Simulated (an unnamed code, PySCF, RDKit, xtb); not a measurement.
# CH3FSnTe: a search for the lowest isomer, part 2 of 2

Task: start from the formula CH3FSnTe, draw up candidate structures, narrow them down in stages, and characterise the one that lies lowest at 298.15 K.

xtb, the unnamed code and PySCF; isolated molecules. Earlier steps stand in the parts before.

**10. c990 at MP2/def2-TZVPP**

Input file input.yaml:

```yaml
crystal:
  periodic: [false, false, false]
  atoms:
    - {symbol: C, position_ang: [0.506959, -0.114883, -0.747586]}
    - {symbol: F, position_ang: [0.392715, 1.000698, 2.121345]}
    - {symbol: Sn, position_ang: [-1.563944, 0.706628, 2.129264]}
    - {symbol: Te, position_ang: [-1.626717, -0.315049, -0.434824]}
    - {symbol: H, position_ang: [0.936439, 0.312705, 0.167913]}
    - {symbol: H, position_ang: [0.664079, 0.547817, -1.606789]}
    - {symbol: H, position_ang: [0.916068, -1.111796, -0.949772]}
basis:
  gaussian:
    orbitals: def2-TZVPP
total_charge: 0
correlation:
  method: mp2
  frozen_orbitals: {Sn: 4, Te: 4, C: 1, H: 0, F: 1}
```

Command:

```sh
$ dft run input.yaml --threads 1 --pin off --max-ram 2610MiB --events-out events.jsonl --progress --plain --runs-dir runs
```

Log:

```text
Warning: RAYON_NUM_THREADS=1 ignored (pool sized by the plan → 1); use --threads N
Functional definition: HF
  name "HF"
  exchange = exact_x
  correlation = 0
1577 factors; integrals over basis functions are off by at most 1.1e-3 eV
mean field evaluation 1: about -16855.2246 eV, gradient 3.8e1 eV
mean field evaluation 2: about -16855.4027 eV, gradient 3.8e1 eV
mean field evaluation 4: about -16858.5176 eV, gradient 3.1e0 eV
mean field evaluation 8: about -16858.5823 eV, gradient 3.2e-1 eV
mean field evaluation 16: about -16858.5835 eV, gradient 1.7e-6 eV
mean field -16858.58350028 eV, -619.5415164768 hartree, gradient 1.7e-6 eV, S^2 0.000000; 0 other end points of the search recorded, 0 dependent functions left out
10 core orbitals not correlated: weight in the atoms' cores, before any rotation towards them, 1.000 or more for the frozen orbitals, at most 0.000 for the correlated occupied ones
reference -16858.58350028 eV, -619.5415164768 hartree; 22, 22 occupied and 172, 172 virtual orbitals, 1577 factors
second order -32.72505752 eV of doubles, -0.00000000 eV of singles
Total energy: -16891.30855780 eV, -620.7441401589 hartree
```

Wall time 34 s (1 thread of AMD EPYC (Zen 3), shared host); peak memory 0.49 GiB.

**11. c003a at CCSD(T)/def2-SVP**

Input file input.yaml:

```yaml
basis:
  gaussian:
    orbitals: def2-SVP
crystal:
  periodic: [false, false, false]
  atoms:
    - {symbol: C, position_ang: [0.681589, -1.540150, -0.076260]}
    - {symbol: F, position_ang: [1.277582, 1.063647, -1.686557]}
    - {symbol: Sn, position_ang: [0.155564, -0.518608, -1.878419]}
    - {symbol: Te, position_ang: [-1.339570, -0.817675, -3.888309]}
    - {symbol: H, position_ang: [1.765093, -1.722274, -0.093767]}
    - {symbol: H, position_ang: [0.433660, -0.884337, 0.769849]}
    - {symbol: H, position_ang: [0.128546, -2.485467, -0.011738]}
total_charge: 0
correlation:
  method: ccsd_t
  frozen_orbitals: {Sn: 4, Te: 4, C: 1, H: 0, F: 1}
```

Command:

```sh
$ dft run input.yaml --threads 1 --pin off --max-ram 2610MiB --events-out events.jsonl --progress --plain --runs-dir runs
```

Log, shortened:

```text
Warning: RAYON_NUM_THREADS=1 ignored (pool sized by the plan → 1); use --threads N
[... 2 set-up lines as earlier in the session ...]
[...]
1105 factors; integrals over basis functions are off by at most 1.2e-3 eV
[...]
mean field -16852.90583922 eV, -619.3328662815 hartree, gradient 9.4e-6 eV, S^2 0.000000; 0 other end points of the search recorded, 0 dependent functions left out
10 core orbitals not correlated: weight in the atoms' cores, before any rotation towards them, 1.000 or more for the frozen orbitals, at most 0.000 for the correlated occupied ones
reference -16852.90583922 eV, -619.3328662815 hartree; 22, 22 occupied and 63, 63 virtual orbitals, 1105 factors
second order -14.94004221 eV of doubles, -0.00000000 eV of singles
cycle   1  -15.18445238 eV  change   -2.4e-1 eV  update   1.2e-1
[...]
cycle  10  -15.71080054 eV  change   -2.1e-5 eV  update   3.8e-5
perturbative correction -0.48472901 eV, -0.0178134626 hartree
Total energy: -16869.10136877 eV, -619.9280410147 hartree
```

Wall time 56 s (1 thread of AMD EPYC (Zen 3), shared host); peak memory 0.46 GiB.

**12. Free energies and the winner**

Energies in kcal/mol from c990; G adds the thermal terms to the CCSD(T)/def2-SVP + MP2/def2-TZVPP - MP2/def2-SVP energy. The columns left of the relaxed level are at the tight-binding geometries.

```
label                 SMILES     spin  GFN2-xTB  HF/STO-3G  r2SCAN-D4/def2-SVP  PBE0-D3(BJ)/def2-SVP  HF/def2-SVP  MP2/def2-SVP  CCSD(T)/def2-SVP + MP2/def2-TZVPP - MP2/def2-SVP     G  share at equilibrium     T1
 c990     [CH3][Te][Sn][F] ‡  singlet       0.0        0.0                 0.0                   0.0          0.0           0.0                                               0.0   0.0               100.0 %  0.015
c003a    [CH3][Sn]([F])=[Te]  singlet      27.1        0.2                15.0                  13.3          9.4           6.0                                              11.5  10.3               < 0.1 %  0.015
c874b  [F][Sn]1[CH2][TeH]1 ‡  singlet      30.5       38.4                33.1                  33.0         35.3          32.5                                              27.0  23.4               < 0.1 %  0.013
```

‡ marks the bonded skeleton alone, with all bonds drawn single: no Lewis structure was assigned that passes a check against the bond lengths.

Lowest found: c990, `[CH3][Te][Sn][F]` ‡, a singlet of point group Cs. Bond lengths: F2–Sn3 1.979 Å, C1–Te4 2.166 Å, Sn3–Te4 2.761 Å, C1–H5 1.098 Å, C1–H6 1.096 Å, C1–H7 1.096 Å. Angles: F2–Sn3–Te4 94.2°, C1–Te4–Sn3 94.4°, Te4–C1–H5 107.5°, Te4–C1–H6 108.1°, Te4–C1–H7 108.1°, H5–C1–H6 111.2°, H5–C1–H7 111.2°, H6–C1–H7 110.6°.

```xyz
7

C     0.5070   -0.1149   -0.7476
F     0.3927    1.0007    2.1213
Sn   -1.5639    0.7066    2.1293
Te   -1.6267   -0.3150   -0.4348
H     0.9364    0.3127    0.1679
H     0.6641    0.5478   -1.6068
H     0.9161   -1.1118   -0.9498
```

‡ marks the bonded skeleton alone, with all bonds drawn single: no Lewis structure was assigned that passes a check against the bond lengths.

**13. Density, orbitals and dipole (PBE0/def2-TZVPD)**

Input file input.yaml:

```yaml
crystal:
  periodic: [false, false, false]
  atoms:
    - {symbol: C, position_ang: [0.506959, -0.114883, -0.747586]}
    - {symbol: F, position_ang: [0.392715, 1.000698, 2.121345]}
    - {symbol: Sn, position_ang: [-1.563944, 0.706628, 2.129264]}
    - {symbol: Te, position_ang: [-1.626717, -0.315049, -0.434824]}
    - {symbol: H, position_ang: [0.936439, 0.312705, 0.167913]}
    - {symbol: H, position_ang: [0.664079, 0.547817, -1.606789]}
    - {symbol: H, position_ang: [0.916068, -1.111796, -0.949772]}
basis:
  gaussian:
    orbitals: def2-TZVPD
hamiltonian:
  xc: pbe0
output: {forces: true, orbitals: {seedname: orbitals}}
```

Command:

```sh
$ dft run input.yaml --threads 1 --pin off --max-ram 2610MiB --events-out events.jsonl --progress --plain --runs-dir runs
```

Log, shortened:

```text
Warning: RAYON_NUM_THREADS=1 ignored (pool sized by the plan → 1); use --threads N
[... 2 set-up lines as earlier in the session ...]
[...]
1489 factors; their error is unknown
[...]
mean field -16928.11780016 eV, -622.0968548657 hartree, gradient 5.4e-5 eV, S^2 0.000000; 0 other end points of the search recorded, 0 dependent functions left out
[...]
reference -16928.11783924 eV, -622.0968563016 hartree; 32, 32 occupied and 187, 187 virtual orbitals, 1489 factors
Total energy: -16928.11783924 eV, -622.0968563016 hartree
Atom 0 at     0.506959    -0.114883    -0.747586 Å, force     0.107844    -0.000070    -0.041417 eV/Å
Atom 1 at     0.392715     1.000698     2.121345 Å, force    -0.280748    -0.017058     0.064834 eV/Å
Atom 2 at    -1.563944     0.706628     2.129264 Å, force     0.225380     0.001936    -0.082018 eV/Å
Atom 3 at    -1.626717    -0.315049    -0.434824 Å, force     0.232866     0.068602     0.084431 eV/Å
Atom 4 at     0.936439     0.312705     0.167913 Å, force    -0.095998    -0.140486    -0.318221 eV/Å
Atom 5 at     0.664079     0.547817    -1.606789 Å, force    -0.059940    -0.185419     0.236921 eV/Å
Atom 6 at     0.916068    -1.111796    -0.949772 Å, force    -0.129404     0.272494     0.055470 eV/Å
Dipole moment:    -0.291253    -0.021922     0.056709 e Å
```

It took 37 s on 1 thread of AMD EPYC (Zen 3), shared host; peak memory 0.62 GiB.

**14. Frequencies after a tight-binding relaxation (GFN2-xTB)**

Input file start.xyz:

```xyz
7
c990
C      0.506959    -0.114883    -0.747586
F      0.392715     1.000698     2.121345
Sn    -1.563944     0.706628     2.129264
Te    -1.626717    -0.315049    -0.434824
H      0.936439     0.312705     0.167913
H      0.664079     0.547817    -1.606789
H      0.916068    -1.111796    -0.949772
```

Command:

```sh
$ xtb start.xyz --gfn 2 --ohess tight
```

Log, shortened:

```text
* xtb version 6.7.1
[...]
          :  # basis functions                  31          :
[...]
          :  # electrons                        24          :
[...]
          :  Hamiltonian                  GFN2-xTB          :
[...]
          :  net charge                          0          :
          :  unpaired electrons                  0          :
[...]
   *** convergence criteria satisfied after 25 iterations ***
[...]
   *** GEOMETRY OPTIMIZATION CONVERGED AFTER 9 ITERATIONS ***
[...]
   *** convergence criteria satisfied after 3 iterations ***
[...]
         ::                     SUMMARY                     ::
         :::::::::::::::::::::::::::::::::::::::::::::::::::::
         :: total energy             -13.693979688572 Eh    ::
         :: gradient norm              0.000221324343 Eh/a0 ::
         :: HOMO-LUMO gap              2.800063227490 eV    ::
         ::.................................................::
         :: SCC energy               -13.756319268358 Eh    ::
         :: -> isotropic ES            0.015034160791 Eh    ::
         :: -> anisotropic ES          0.000183413180 Eh    ::
         :: -> anisotropic XC         -0.001789709946 Eh    ::
         :: -> dispersion             -0.005106814839 Eh    ::
         :: repulsion energy           0.062339579786 Eh    ::
         :: add. restraining           0.000000000000 Eh    ::
         :: total charge               0.000000000000 e     ::
         :::::::::::::::::::::::::::::::::::::::::::::::::::::
[...]
        12        2.0000           -0.3576324              -9.7317 (HOMO)
        13                         -0.2547317              -6.9316 (LUMO)
[...]
     #   Z          covCN         q      C6AA      α(0)
     1   6 C        3.664    -0.121    23.111     6.895
     2   9 F        0.696    -0.401    13.552     4.347
     3  50 Sn       1.624     0.408   445.758    45.422
     4  52 Te       1.816    -0.013   422.567    37.996
     5   1 H        0.926     0.054     2.269     2.355
     6   1 H        0.926     0.037     2.495     2.470
     7   1 H        0.926     0.037     2.495     2.470
[...]
          | TOTAL ENERGY              -13.693979688578 Eh   |
          | TOTAL ENTHALPY            -13.647861549132 Eh   |
          | TOTAL FREE ENERGY         -13.690492962999 Eh   |
          | GRADIENT NORM               0.000221214571 Eh/α |
[...]
```

**15. Electronic excitations (TD-CAM-B3LYP/def2-SVPD)**

An in-house driver calls PySCF's response routines at TD-CAM-B3LYP/def2-SVPD; it has no typed input.

Log:

```text
coarse grid: 33952 points
cycle   1  E = -617.5945976912  dE = -4.728e+01  |g| = 3.974e+00  |ddm| = 1.305e+01
cycle   2  E = -570.4305056200  dE =  4.716e+01  |g| = 9.546e+00  |ddm| = 4.040e+01
cycle   3  E = -619.8020277455  dE = -4.937e+01  |g| = 2.234e+00  |ddm| = 3.945e+01
cycle   4  E = -619.8227872046  dE = -2.076e-02  |g| = 1.846e+00  |ddm| = 6.345e+00
cycle   5  E = -621.7551315428  dE = -1.932e+00  |g| = 7.778e-01  |ddm| = 4.478e+00
cycle   6  E = -621.9344381538  dE = -1.793e-01  |g| = 3.314e-01  |ddm| = 8.507e-01
cycle   7  E = -621.9715290663  dE = -3.709e-02  |g| = 1.367e-01  |ddm| = 4.570e-01
cycle   8  E = -621.9753862864  dE = -3.857e-03  |g| = 5.580e-02  |ddm| = 1.628e-01
cycle   9  E = -621.9762728337  dE = -8.865e-04  |g| = 9.637e-03  |ddm| = 7.025e-02
cycle  10  E = -621.9763339703  dE = -6.114e-05  |g| = 5.621e-03  |ddm| = 2.683e-02
cycle  11  E = -621.9763533530  dE = -1.938e-05  |g| = 2.462e-03  |ddm| = 1.335e-02
cycle  12  E = -621.9763592042  dE = -5.851e-06  |g| = 3.672e-04  |ddm| = 1.128e-02
final grid: 67016 points
cycle  13  E = -621.9764391215  dE = -1.610e-07  |g| = 2.710e-04  |ddm| = 2.259e-03
cycle  14  E = -621.9764391327  dE = -1.119e-08  |g| = 3.392e-04  |ddm| = 7.657e-04
cycle  15  E = -621.9764391561  dE = -2.347e-08  |g| = 5.659e-05  |ddm| = 2.863e-04
cycle  16  E = -621.9764391588  dE = -2.610e-09  |g| = 2.832e-05  |ddm| = 1.652e-04
cycle  17  E = -621.9764391598  dE = -1.007e-09  |g| = 1.295e-05  |ddm| = 1.360e-04
cycle  18  E = -621.9764391599  dE = -1.194e-10  |g| = 2.510e-06  |ddm| = 4.072e-05
converged SCF energy = -621.9764391599

Static polarisability (au): isotropic 103.594, principal 76.530 92.862 141.391

Singlet excitations
state   eV       nm        f      main configurations
  1   2.9578    419.2   0.00794   H-1->L 0.99
  2   3.3103    374.5   0.04424   H->L 0.92
  3   3.9441    314.4   0.00000   H->L+1 0.90
  4   4.3751    283.4   0.01828   H-1->L+1 0.96
  5   4.6856    264.6   0.00331   H->L+2 0.91
  6   5.3471    231.9   0.00587   H-2->L 0.96
  7   5.7234    216.6   0.04683   H->L+4 0.43, H->L+3 0.43
  8   5.9259    209.2   0.90119   H-1->L+2 0.78

Triplet excitations (Tamm-Dancoff, eV): 2.3184 2.3849 3.6252
```

The roots found:

```
excited state  energy (eV)  strength
            1        2.958    0.0079
            2        3.310    0.0442
            3        3.944    0.0000
            4        4.375    0.0183
            5        4.686    0.0033
            6        5.347    0.0059
            7        5.723    0.0468
            8        5.926    0.9012
```

**16. The cation at the same geometry (PBE0/def2-TZVPD)**

Changes to input.yaml since step 13:

```diff
@@ -11,6 +11,5 @@
 basis:
-  gaussian:
-    orbitals: def2-TZVPD
-hamiltonian:
-  xc: pbe0
-output: {forces: true, orbitals: {seedname: orbitals}}
+  gaussian: {orbitals: def2-TZVPD}
+total_charge: 1
+magnetization: {spin_polarized: true, initial_magnetization: 1}
+hamiltonian: {xc: pbe0}
```

Command:

```sh
$ dft run input.yaml --threads 1 --pin off --max-ram 2610MiB --events-out events.jsonl --progress --plain --runs-dir runs
```

Log:

```text
Warning: RAYON_NUM_THREADS=1 ignored (pool sized by the plan → 1); use --threads N
[... 2 set-up lines as earlier in the session ...]
  parameter a = 0.25
  parameter kappa = 0.804
  parameter beta = 0.06672455060314922
  exchange = (1 - a)*pbe_x(kappa = kappa, mu = beta*pi^2/3) + a*exact_x
  correlation = pbe_c(beta = beta)
1489 factors; their error is unknown
mean field evaluation 1: about -16899.8802 eV, gradient 7.0e1 eV
mean field evaluation 2: about -16640.6669 eV, gradient 2.0e2 eV
mean field evaluation 4: about -16917.7238 eV, gradient 1.8e1 eV
mean field evaluation 8: about -16919.2766 eV, gradient 4.2e-1 eV
mean field evaluation 16: about -16919.5063 eV, gradient 3.8e-2 eV
mean field evaluation 32: about -16919.8555 eV, gradient 2.5e-5 eV
mean field -16919.85554388 eV, -621.7932225477 hartree, gradient 4.8e-6 eV, S^2 0.755058; 2 other end points of the search recorded, 0 dependent functions left out
reference -16919.85558151 eV, -621.7932239304 hartree; 32, 31 occupied and 187, 188 virtual orbitals, 1489 factors
Total energy: -16919.85558151 eV, -621.7932239304 hartree
```

Run time: 2 min. Hardware: 1 thread of AMD EPYC (Zen 3), shared host; peak memory 0.78 GiB.

Difference from the parent: 8.26 eV.

**17. The anion at the same geometry (PBE0/def2-TZVPD)**

Changes to input.yaml since step 16:

```diff
@@ -11,5 +11,11 @@
 basis:
-  gaussian: {orbitals: def2-TZVPD}
-total_charge: 1
-magnetization: {spin_polarized: true, initial_magnetization: 1}
-hamiltonian: {xc: pbe0}
+  gaussian:
+    orbitals: def2-TZVPD
+total_charge: -1
+magnetization:
+  spin_polarized: true
+  initial_magnetization: 1
+hamiltonian:
+  xc: {name: PBE0}
+scf:
+  lower_state_search: off
```

Command:

```sh
$ dft run input.yaml --threads 1 --pin off --max-ram 2610MiB --events-out events.jsonl --progress --plain --runs-dir runs
```

Log, shortened:

```text
Warning: RAYON_NUM_THREADS=1 ignored (pool sized by the plan → 1); use --threads N
[... 2 set-up lines as earlier in the session ...]
[...]
1489 factors; their error is unknown
[...]
mean field -16929.14706084 eV, -622.1346794978 hartree, gradient 7.6e-6 eV, S^2 0.755061; 0 other end points of the search recorded, 0 dependent functions left out
reference -16929.14710475 eV, -622.1346811114 hartree; 33, 32 occupied and 186, 187 virtual orbitals, 1489 factors
Total energy: -16929.14710475 eV, -622.1346811114 hartree
Checks for a lower state left out: stability, starts, cluster_reference, orbital_swaps, neighbouring_geometries, increment
```

Wall time 41 s (1 thread of AMD EPYC (Zen 3), shared host); peak memory 0.66 GiB.

Parent less the species with the added electron: 1.03 eV.

**18. The triplet at the same geometry (PBE0/def2-TZVPD)**

Changes to input.yaml since step 17:

```diff
@@ -13,9 +13,6 @@
     orbitals: def2-TZVPD
-total_charge: -1
 magnetization:
   spin_polarized: true
-  initial_magnetization: 1
+  initial_magnetization: 2
 hamiltonian:
   xc: {name: PBE0}
-scf:
-  lower_state_search: off
```

Command:

```sh
$ dft run input.yaml --threads 1 --pin off --max-ram 2610MiB --events-out events.jsonl --progress --plain --runs-dir runs
```

Log, shortened:

```text
Warning: RAYON_NUM_THREADS=1 ignored (pool sized by the plan → 1); use --threads N
[... 7 set-up lines as earlier in the session ...]
1489 factors; their error is unknown
mean field evaluation 1: about -16914.5681 eV, gradient 4.7e1 eV
mean field evaluation 2: about -16853.2289 eV, gradient 1.2e2 eV
mean field evaluation 4: about -16925.1650 eV, gradient 9.7e0 eV
mean field evaluation 8: about -16925.4923 eV, gradient 1.5e-1 eV
mean field evaluation 16: about -16925.7197 eV, gradient 9.9e-2 eV
mean field evaluation 32: about -16925.7802 eV, gradient 1.9e-5 eV
mean field -16925.78015553 eV, -622.0109480098 hartree, gradient 8.3e-6 eV, S^2 2.010751; 3 other end points of the search recorded, 0 dependent functions left out
reference -16925.78019342 eV, -622.0109494021 hartree; 33, 31 occupied and 186, 188 virtual orbitals, 1489 factors
Total energy: -16925.78019342 eV, -622.0109494021 hartree
```

Run time: 4.6 min. Hardware: 1 thread of AMD EPYC (Zen 3), shared host; peak memory 1.1 GiB.

It lies 2.34 eV above the singlet.

**19. Outcome**

This closing draws on all 2 parts.

| quantity | value |
| --- | --- |
| lowest structure found | [CH3][Te][Sn][F] ‡, singlet, Cs |
| next finalist | [CH3][Sn]([F])=[Te], singlet, 10.3 kcal/mol higher in G |
| share at equilibrium, among the finalists | 100.0 % |
| funnel | 90 starts, 71 minima at GFN2-xTB, 8 screening runs, 3 relaxed, 3 ranked |
| harmonic wavenumbers, lowest and highest (PBE0-D3(BJ)/def2-SVP) | 82 and 3223 cm⁻¹ |
| rotational constants, same geometry | 0.1274, 0.03047, 0.02471 cm⁻¹ |
| dipole moment (PBE0/def2-TZVPD) | 1.43 D |
| HOMO energy (PBE0/def2-TZVPD) | -6.49 eV |
| LUMO energy (PBE0/def2-TZVPD) | -2.61 eV |
| HOMO–LUMO gap (PBE0/def2-TZVPD) | 3.87 eV |
| lowest excitation (TD-CAM-B3LYP/def2-SVPD) | 2.96 eV (f = 0.008) |
| strongest of the states computed, same level | 5.93 eV (f = 0.901) |
| lowest triplet excitation, same level, Tamm-Dancoff | 2.32 eV |
| vertical ionisation energy | 8.26 eV |
| vertical electron affinity | 1.03 eV |
| vertical triplet less singlet | +2.34 eV |

`[CH3][Te][Sn][F]` ‡ comes out lowest. The margin of 10.3 kcal/mol over the next finalist is beyond the usual error of the last level; it says nothing of structures that weren't ranked. GFN2-xTB, HF/STO-3G, r2SCAN-D4/def2-SVP, PBE0-D3(BJ)/def2-SVP, HF/def2-SVP and MP2/def2-SVP already put its bonding pattern lowest among the structures in one piece. Spin-orbit coupling, which matters for elements this heavy, is left out. Lowest found is not proven lowest: the search is finite, and each finalist counts with one conformer. Patterns outside the rules of the enumeration were met only by chance. The lowest isomer need not be the one that is made and kept in a bottle, which depends on barriers.

‡ marks the bonded skeleton alone, with all bonds drawn single: no Lewis structure was assigned that passes a check against the bond lengths.
